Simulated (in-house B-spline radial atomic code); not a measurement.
# Mg: density, ELF and screening along the radius

An exercise on one series of results from a longer session: the logs are not shown, and one member is left open.

Method: several methods, spin-polarised, as named in each step; spherical all-electron atom at the radial basis limit. Code: in-house B-spline radial atomic code version 1.

### What is computed

| Property | Result |
| --- | --- |
| element | magnesium (Z = 12) |
| charge | 0 |
| electrons | 12 |
| configuration | [Ne] 3s2 |
| nucleus | point (non-relativistic runs) or finite (X2C runs) |

Outer shells as boxes (Hund's rule):

[Ne] 3s2
```
[Ne] core
3s [↑↓]
```

Where spins are not typed, each open shell is filled with up spins first.

Set-up of the first run:

Input settings:

```ini
Z = 12
electrons = 12.0
configuration = [Ne] 3s2
hamiltonian = x2c
method = lda,
spin_polarised = True
nucleus = fermi
rms_radius = 3.057
mass_number = 24
atomic_mass = 23.985041689
speed_of_light = 137.035999084
```

Launch:

```
python run_scf.py task.json out
```

The settings of every run stand in task.json; they run in order.

Steps of the session up to this table: exchange-only LDA, X2C, [Ne] 3s2.

One table of the session follows, with a row left open; its other results are not shown here.

Fields along the radius, from the same record (one point in 2):

| r (bohr) | 4πr²n (1/bohr) | screened charge r·V (e) |
| --- | --- | --- |
| 0.0158 | 2.403 | 11.38 |
| 0.0230 | 4.250 | 11.10 |
| 0.0335 | 6.971 | 10.72 |
| 0.0488 | 10.24 | 10.21 |
| 0.0710 | 12.83 | 9.545 |
| 0.103 | 12.96 | 8.743 |
| 0.150 | 10.21 | 7.787 |
| 0.219 | 7.560 | 6.648 |
| 0.319 | 8.566 | 5.293 |
| 0.464 | 10.91 | 3.805 |
| 0.675 | 9.332 | 2.476 |
| 0.982 | 4.564 | 1.569 |
| 1.43 | ? | ? |
| 2.08 | 0.7376 | 0.5933 |
| 3.03 | 0.6386 | 0.2479 |
| 4.40 | 0.2932 | 0.06056 |
| 6.41 | 0.05281 | 0.006596 |
| 9.33 | 0.002905 | 0.0002408 |

Q: Estimate the row for r (bohr) = 1.43 from the others.

Worked estimate for «4πr²n (1/bohr)». A straight line through the neighbours (0.982, 4.564) and (2.08, 0.7376) gives 4.564 + (0.7376 − 4.564) × (1.43 − 0.982) / (2.08 − 0.982) = 3.003; a parabola fitted to 4 rows on both sides gives 2.660.

The run gave: 4πr²n (1/bohr): 1.373; screened charge r·V (e): 1.017. In «4πr²n (1/bohr)» the line misses by +1.630 and the parabola by +1.287. The values bend between the rows more than so simple an estimate can follow.

Timing: 5 timed runs behind this took 0.11 to 0.83 s of wall time each (median 0.19 s), on one thread (processor not recorded).
